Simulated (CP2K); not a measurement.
# C6H4F2 (1,2-difluorobenzene): a chain of runs, part 2 of 3

CP2K 2026.2.

## 4. The doublet cation: a geometry optimisation at PM6 (run 3)

File qs.inp:

```
&GLOBAL
   PROJECT qs
   RUN_TYPE GEO_OPT
   PRINT_LEVEL LOW
&END GLOBAL
&FORCE_EVAL
   METHOD QS
   &DFT
      CHARGE 1
      MULTIPLICITY 2
      UKS T
      &QS
         METHOD PM6
         EPS_DEFAULT 1.0E-10
         &SE
            &COULOMB
               CUTOFF [angstrom] 50
               RC_RANGE [angstrom] 0
            &END COULOMB
            &EXCHANGE
               CUTOFF [angstrom] 50
               RC_RANGE [angstrom] 0
            &END EXCHANGE
         &END SE
      &END QS
      &POISSON
         PERIODIC NONE
         POISSON_SOLVER ANALYTIC
      &END POISSON
      &SCF
         SCF_GUESS ATOMIC
         EPS_SCF 1.0E-07
         MAX_SCF 80
         ADDED_MOS 8
         &DIAGONALIZATION
            ALGORITHM STANDARD
         &END DIAGONALIZATION
         &MIXING
            METHOD DIRECT_P_MIXING
            ALPHA 0.4
         &END MIXING
      &END SCF
      &PRINT
         &MOMENTS
            PERIODIC F
            REFERENCE COM
            MAX_MOMENT 1
         &END MOMENTS
         &MULLIKEN OFF
         &END MULLIKEN
         &HIRSHFELD OFF
         &END HIRSHFELD
      &END PRINT
   &END DFT
   &SUBSYS
      &CELL
         ABC 11.4 12.4 12.5
         PERIODIC NONE
      &END CELL
      &COORD
         F      6.244625     5.008769     8.421851
         C      5.982184     5.645588     7.282640
         C      6.671995     6.822610     6.983986
         C      6.384296     7.479121     5.782171
         C      5.426783     6.968531     4.899095
         C      4.734506     5.789555     5.197262
         C      5.020801     5.133122     6.396238
         F      4.370799     4.010318     6.694626
         H      7.417835     7.220325     7.672805
         H      6.914686     8.398875     5.534981
         H      5.214443     7.492239     3.966883
         H      3.987828     5.391318     4.509662
      &END COORD
      &TOPOLOGY
         &CENTER_COORDINATES
         &END CENTER_COORDINATES
      &END TOPOLOGY
   &END SUBSYS
&END FORCE_EVAL
&MOTION
   &GEO_OPT
      OPTIMIZER LBFGS
      MAX_ITER 100
      MAX_FORCE 4.5E-04
      RMS_FORCE 3.0E-04
   &END GEO_OPT
   &PRINT
      &TRAJECTORY
         &EACH
            GEO_OPT 1
         &END EACH
      &END TRAJECTORY
      &FORCES ON
         &EACH
            GEO_OPT 1
         &END EACH
      &END FORCES
      &RESTART OFF
      &END RESTART
      &RESTART_HISTORY OFF
      &END RESTART_HISTORY
   &END PRINT
&END MOTION
```

On the command line:

```bash
$ OMP_NUM_THREADS=1 cp2k.psmp qs.inp > qs.out
```

The log of the run:

```text
CP2K| version string:                                       CP2K version 2026.2
 CP2K| Input file name                                                    qs.inp

 GLOBAL| Basis set file name                                           BASIS_SET
 GLOBAL| Potential file name                                           POTENTIAL
 GLOBAL| Coordinate file name                                      __STD_INPUT__
 GLOBAL| Method name                                                        CP2K
 GLOBAL| Project name                                                         qs
 GLOBAL| Run type                                                        GEO_OPT
 GLOBAL| FFT library                                                       FFTW3
 GLOBAL| Diagonalization library                                       ScaLAPACK
 GLOBAL| Global print level                                                  LOW
 GLOBAL| Total number of message passing processes                             1
 GLOBAL| Number of threads for this process                                    1
 GLOBAL| CPU model name                                 Intel(R) Xeon(R) 6975P-C

 GENERATE|  Preliminary Number of Bonds generated:                             0
 GENERATE|  Achieved consistency in connectivity generation.

                                   2008 - 2015

 SEMIEMPIRICAL|                             Coulomb Integral cutoff/taper values
 SEMIEMPIRICAL| Cutoff [a.u.]                                             94.486
 SEMIEMPIRICAL| Taper  [a.u.]                                             94.486
 SEMIEMPIRICAL| Range  [a.u.]                                              0.000

 SEMIEMPIRICAL|                            Exchange Integral cutoff/taper values
 SEMIEMPIRICAL| Cutoff [a.u.]                                             94.486
 SEMIEMPIRICAL| Taper  [a.u.]                                             94.486
 SEMIEMPIRICAL| Range  [a.u.]                                              0.000

 TOTAL NUMBERS AND MAXIMUM NUMBERS

  Total number of            - Atomic kinds:                                   3
                             - Atoms:                                         12
                             - Shell sets:                                    20
                             - Shells:                                        20
                             - Primitive Cartesian functions:                120
                             - Cartesian basis functions:                     36
                             - Spherical basis functions:                     36

  Maximum angular momentum of the orbital basis functions:                     1

 SCF PARAMETERS         Density guess:                                    ATOMIC
                        --------------------------------------------------------
                        max_scf:                                              80
                        max_scf_history:                                       0
                        max_diis:                                              4
                        --------------------------------------------------------
                        eps_scf:                                        1.00E-07
                        eps_scf_history:                                0.00E+00
                        eps_diis:                                       1.00E-01
                        eps_eigval:                                     1.00E-05
                        --------------------------------------------------------
                        level_shift [a.u.]:                             0.000000
                        added MOs                                         8    8
                        --------------------------------------------------------
                        Mixing method:                           DIRECT_P_MIXING
                        --------------------------------------------------------
                        No outer SCF

 *******************************************************************************
 ***                     STARTING GEOMETRY OPTIMIZATION                      ***
 ***                                 L-BFGS                                  ***
 *******************************************************************************

 L-BFGS| RUNNING THE L-BFGS-B CODE
 L-BFGS| Machine precision = 2.220D-16

 L-BFGS| N =           36    M =            5
 L-BFGS| This problem is unconstrained.

 L-BFGS| At X0         0 variables are exactly at the bounds

 --------------------------
 OPTIMIZATION STEP:      1
 --------------------------

 Extrapolation method: initial_guess

 Spin 1

 Number of electrons:                                                         21
 Number of occupied orbitals:                                                 21
 Number of molecular orbitals:                                                29

 Spin 2

 Number of electrons:                                                         20
 Number of occupied orbitals:                                                 20
 Number of molecular orbitals:                                                28

 Number of orbital functions:                                                 36
 Number of independent orbital functions:                                     36

 SCF WAVEFUNCTION OPTIMIZATION

  Step     Update method      Time    Convergence         Total energy    Change
  ------------------------------------------------------------------------------
     1 P_Mix/Diag. 0.40E+00    0.0     0.32110699       -53.1987617884 -5.32E+01
     2 P_Mix/Diag. 0.40E+00    0.0     0.19869355       -56.5030175893 -3.30E+00
     3 P_Mix/Diag. 0.40E+00    0.0     0.12181578       -58.9168627309 -2.41E+00
     4 P_Mix/Diag. 0.40E+00    0.0     0.07476981       -60.5333881327 -1.62E+00
     5 DIIS/Diag.  0.11E-01    0.0     0.12239636       -61.5697077664 -1.04E+00
     6 P_Mix/Diag. 0.40E+00    0.0     0.00527182       -63.2465162402 -1.68E+00
     7 DIIS/Diag.  0.66E-03    0.0     0.00370777       -63.2467006200 -1.84E-04
     8 DIIS/Diag.  0.15E-02    0.0     0.00122215       -63.2471346253 -4.34E-04
     9 DIIS/Diag.  0.17E-02    0.0     0.00153957       -63.2470650857  6.95E-05
    10 DIIS/Diag.  0.18E-02    0.0     0.00081613       -63.2470395659  2.55E-05
    11 DIIS/Diag.  0.16E-02    0.0     0.00717305       -63.2470977544 -5.82E-05
    12 DIIS/Diag.  0.17E-03    0.0     0.00109920       -63.2473226142 -2.25E-04
    13 DIIS/Diag.  0.72E-04    0.0     0.00069880       -63.2473281403 -5.53E-06
    14 DIIS/Diag.  0.24E-04    0.0     0.00014011       -63.2473295858 -1.45E-06
    15 DIIS/Diag.  0.97E-05    0.0     0.00004331       -63.2473296866 -1.01E-07
    16 DIIS/Diag.  0.36E-05    0.0     0.00001641       -63.2473297050 -1.84E-08
    17 DIIS/Diag.  0.24E-05    0.0     0.00002758       -63.2473297085 -3.55E-09
    18 DIIS/Diag.  0.14E-05    0.0     0.00001153       -63.2473297122 -3.65E-09
    19 DIIS/Diag.  0.69E-06    0.0     0.00000560       -63.2473297127 -5.65E-10
    20 DIIS/Diag.  0.32E-06    0.0     0.00000142       -63.2473297128 -1.00E-10
    21 DIIS/Diag.  0.21E-06    0.0     0.00000152       -63.2473297129 -1.52E-11
    22 DIIS/Diag.  0.88E-07    0.0     0.00000078       -63.2473297129 -1.22E-11
    23 DIIS/Diag.  0.74E-07    0.0     0.00000057       -63.2473297129 -1.85E-13
    24 DIIS/Diag.  0.32E-07    0.0     0.00000008       -63.2473297129 -1.83E-12

  *** SCF run converged in    24 steps ***

  Core-core repulsion energy [eV]:                           4296.92487927366801
  Core Hamiltonian energy [eV]:                             -2782.54208523881971
  Two-electron integral energy [eV]:                        -6470.86032150792562
  Electronic energy [eV]:                                   -6017.97224599278252

  Total energy [eV]:                                        -1721.04736671911451

  Atomic reference energy [eV]:                              1727.65114836668113
  Heat of formation [kcal/mol]:                               152.28683462078405

 SE_DIPOLE| Dipole type                                             non-periodic
 SE_DIPOLE| Moment [a.u.]          -0.32416380      -1.47237421       1.20277470
 SE_DIPOLE| Moment [Debye]         -0.82394210      -3.74240160       3.05714807
 SE_DIPOLE| Derivative [a.u.]       0.00000000       0.00000000       0.00000000

 ENERGY| Total FORCE_EVAL ( QS ) energy [hartree]            -63.247329712871093

 L-BFGS| At iterate    0    f= -6.32473D+01    |proj g|=  5.21762D-02

 Extrapolation method: ASPC

 Spin 1

 Number of electrons:                                                         21
 Number of occupied orbitals:                                                 21
 Number of molecular orbitals:                                                29

 Spin 2

 Number of electrons:                                                         20
 Number of occupied orbitals:                                                 20
 Number of molecular orbitals:                                                28

 Number of orbital functions:                                                 36
 Number of independent orbital functions:                                     36

 SCF WAVEFUNCTION OPTIMIZATION

  Step     Update method      Time    Convergence         Total energy    Change
  ------------------------------------------------------------------------------
     1 P_Mix/Diag. 0.40E+00    0.0     0.08541203       -62.5515261347 -6.26E+01
     2 P_Mix/Diag. 0.40E+00    0.0     0.06320758       -62.6506554003 -9.91E-02
     3 DIIS/Diag.  0.78E-02    0.0     0.07138326       -62.7259890100 -7.53E-02
     4 DIIS/Diag.  0.57E-02    0.0     0.01119941       -62.8938358760 -1.68E-01
     5 DIIS/Diag.  0.88E-02    0.0     0.00587191       -62.8903064773  3.53E-03
     6 DIIS/Diag.  0.74E-02    0.0     0.04840697       -62.8923864642 -2.08E-03
     7 DIIS/Diag.  0.80E-02    0.0     0.02005145       -62.8925673571 -1.81E-04
     8 DIIS/Diag.  0.49E-03    0.0     0.00202937       -62.8975071763 -4.94E-03
     9 DIIS/Diag.  0.26E-03    0.0     0.00168564       -62.8975399379 -3.28E-05
    10 DIIS/Diag.  0.10E-03    0.0     0.00069887       -62.8975509523 -1.10E-05
    11 DIIS/Diag.  0.27E-04    0.0     0.00016011       -62.8975528050 -1.85E-06
    12 DIIS/Diag.  0.12E-04    0.0     0.00010643       -62.8975529711 -1.66E-07
    13 DIIS/Diag.  0.27E-05    0.0     0.00001705       -62.8975530075 -3.64E-08
    14 DIIS/Diag.  0.17E-05    0.0     0.00000850       -62.8975530090 -1.53E-09
    15 DIIS/Diag.  0.10E-05    0.0     0.00000771       -62.8975530095 -5.34E-10
    16 DIIS/Diag.  0.10E-05    0.0     0.00001170       -62.8975530098 -2.36E-10
    17 DIIS/Diag.  0.11E-05    0.0     0.00000456       -62.8975530100 -2.19E-10
    18 DIIS/Diag.  0.12E-05    0.0     0.00000055       -62.8975530101 -7.20E-11
    19 DIIS/Diag.  0.12E-05    0.0     0.00000109       -62.8975530101 -6.00E-12
    20 DIIS/Diag.  0.12E-05    0.0     0.00000362       -62.8975530101 -1.70E-11
    21 DIIS/Diag.  0.12E-05    0.0     0.00000262       -62.8975530102 -6.10E-11
    22 DIIS/Diag.  0.13E-05    0.0     0.00000210       -62.8975530102 -4.48E-11
    23 DIIS/Diag.  0.13E-05    0.0     0.00000252       -62.8975530102 -3.68E-11
    24 DIIS/Diag.  0.13E-05    0.0     0.00000290       -62.8975530103 -4.63E-11
    25 DIIS/Diag.  0.13E-05    0.0     0.00000271       -62.8975530103 -5.46E-11
    26 DIIS/Diag.  0.14E-05    0.0     0.00000274       -62.8975530104 -5.35E-11
    27 DIIS/Diag.  0.14E-05    0.0     0.00000291       -62.8975530105 -5.64E-11
    28 DIIS/Diag.  0.15E-05    0.0     0.00000302       -62.8975530105 -6.24E-11
    29 DIIS/Diag.  0.15E-05    0.0     0.00000305       -62.8975530106 -6.77E-11
    30 DIIS/Diag.  0.16E-05    0.0     0.00000314       -62.8975530107 -7.15E-11
    31 DIIS/Diag.  0.17E-05    0.0     0.00000325       -62.8975530107 -7.73E-11
    32 DIIS/Diag.  0.18E-05    0.0     0.00000335       -62.8975530108 -8.41E-11
    33 DIIS/Diag.  0.19E-05    0.0     0.00000344       -62.8975530109 -9.05E-11
    34 DIIS/Diag.  0.19E-05    0.0     0.00000355       -62.8975530110 -9.78E-11
    35 DIIS/Diag.  0.20E-05    0.0     0.00000366       -62.8975530111 -1.06E-10
    36 DIIS/Diag.  0.21E-05    0.0     0.00000378       -62.8975530112 -1.15E-10
    37 DIIS/Diag.  0.22E-05    0.0     0.00000389       -62.8975530114 -1.24E-10
    38 DIIS/Diag.  0.23E-05    0.0     0.00000402       -62.8975530115 -1.35E-10
    39 DIIS/Diag.  0.24E-05    0.0     0.00000415       -62.8975530116 -1.47E-10
    40 DIIS/Diag.  0.25E-05    0.0     0.00009186       -62.8975530118 -1.60E-10
    41 DIIS/Diag.  0.84E-06    0.0     0.00000301       -62.8975530098  1.96E-09
    42 DIIS/Diag.  0.84E-06    0.0     0.00000155       -62.8975530099 -3.09E-11
    43 DIIS/Diag.  0.85E-06    0.0     0.00000104       -62.8975530099 -1.56E-11
    44 DIIS/Diag.  0.85E-06    0.0     0.00000077       -62.8975530099 -1.06E-11
    45 DIIS/Diag.  0.85E-06    0.0     0.00000161       -62.8975530099 -7.89E-12
    46 DIIS/Diag.  0.85E-06    0.0     0.00000125       -62.8975530099 -1.62E-11
    47 DIIS/Diag.  0.85E-06    0.0     0.00000118       -62.8975530099 -1.28E-11
    48 DIIS/Diag.  0.86E-06    0.0     0.00000121       -62.8975530099 -1.20E-11
    49 DIIS/Diag.  0.86E-06    0.0     0.00000132       -62.8975530099 -1.25E-11
    50 DIIS/Diag.  0.86E-06    0.0     0.00000125       -62.8975530100 -1.35E-11
    51 DIIS/Diag.  0.86E-06    0.0     0.00000125       -62.8975530100 -1.27E-11
    52 DIIS/Diag.  0.87E-06    0.0     0.00000127       -62.8975530100 -1.28E-11
    53 DIIS/Diag.  0.87E-06    0.0     0.00000128       -62.8975530100 -1.31E-11
    54 DIIS/Diag.  0.87E-06    0.0     0.00000127       -62.8975530100 -1.34E-11
    55 DIIS/Diag.  0.87E-06    0.0     0.00000127       -62.8975530100 -1.32E-11
    56 DIIS/Diag.  0.87E-06    0.0     0.00000128       -62.8975530100 -1.33E-11
    57 DIIS/Diag.  0.88E-06    0.0     0.00000128       -62.8975530101 -1.35E-11
    58 DIIS/Diag.  0.88E-06    0.0     0.00000128       -62.8975530101 -1.33E-11
    59 DIIS/Diag.  0.88E-06    0.0     0.00000129       -62.8975530101 -1.35E-11
    60 DIIS/Diag.  0.88E-06    0.0     0.00000129       -62.8975530101 -1.35E-11
    61 DIIS/Diag.  0.88E-06    0.0     0.00000129       -62.8975530101 -1.38E-11
    62 DIIS/Diag.  0.89E-06    0.0     0.00000130       -62.8975530101 -1.37E-11
    63 DIIS/Diag.  0.89E-06    0.0     0.00000130       -62.8975530101 -1.38E-11
    64 DIIS/Diag.  0.89E-06    0.0     0.00000130       -62.8975530101 -1.39E-11
    65 DIIS/Diag.  0.89E-06    0.0     0.00000130       -62.8975530102 -1.40E-11
    66 DIIS/Diag.  0.90E-06    0.0     0.00000131       -62.8975530102 -1.42E-11
    67 DIIS/Diag.  0.90E-06    0.0     0.00000131       -62.8975530102 -1.42E-11
    68 DIIS/Diag.  0.90E-06    0.0     0.00000131       -62.8975530102 -1.42E-11
    69 DIIS/Diag.  0.90E-06    0.0     0.00000131       -62.8975530102 -1.45E-11
    70 DIIS/Diag.  0.90E-06    0.0     0.00000132       -62.8975530102 -1.45E-11
    71 DIIS/Diag.  0.91E-06    0.0     0.00000132       -62.8975530102 -1.43E-11
    72 DIIS/Diag.  0.91E-06    0.0     0.00000133       -62.8975530103 -1.48E-11
    73 DIIS/Diag.  0.91E-06    0.0     0.00000134       -62.8975530103 -1.45E-11
    74 DIIS/Diag.  0.91E-06    0.0     0.00000134       -62.8975530103 -1.48E-11
    75 DIIS/Diag.  0.91E-06    0.0     0.00000135       -62.8975530103 -1.48E-11
    76 DIIS/Diag.  0.92E-06    0.0     0.00000135       -62.8975530103 -1.50E-11
    77 DIIS/Diag.  0.92E-06    0.0     0.00000136       -62.8975530103 -1.50E-11
    78 DIIS/Diag.  0.92E-06    0.0     0.00000137       -62.8975530104 -1.51E-11
    79 DIIS/Diag.  0.92E-06    0.0     0.00000137       -62.8975530104 -1.53E-11
    80 DIIS/Diag.  0.92E-06    0.0     0.00000138       -62.8975530104 -1.53E-11

  Leaving inner SCF loop after reaching    80 steps.

  Core-core repulsion energy [eV]:                           4313.96449817066878
  Core Hamiltonian energy [eV]:                             -2783.41765740785650
  Two-electron integral energy [eV]:                        -6484.15259873291598
  Electronic energy [eV]:                                   -6025.49395677431403

  Total energy [eV]:                                        -1711.52945860364593

  Atomic reference energy [eV]:                              1727.65114836668113
  Heat of formation [kcal/mol]:                               371.77502736717855

 *******************************************************************************
 *   ___                                                                       *
 *  /   \                                                                      *
 * [ABORT]                                                                     *
 *  \___/     SCF run NOT converged. To continue the calculation regardless,   *
 *    |             please set the keyword IGNORE_CONVERGENCE_FAILURE.         *
 *  O/|                                                                        *
 * /| |                                                                        *
 * / \                                                            qs_scf.F:702 *
 *******************************************************************************

 ===== Routine Calling Stack =====

            8 scf_env_do_scf
            7 qs_energies
            6 qs_forces
            5 cp_eval_at
            4 cp_opt_gopt_step
            3 geoopt_lbfgs
            2 cp_geo_opt
            1 CP2K
```

It took 1 s on 1 thread of Intel Xeon 6975P-C (Granite Rapids), shared host; peak memory 0.18 GiB.

The run stopped without converging.

(Continued in part 3 of 3.)
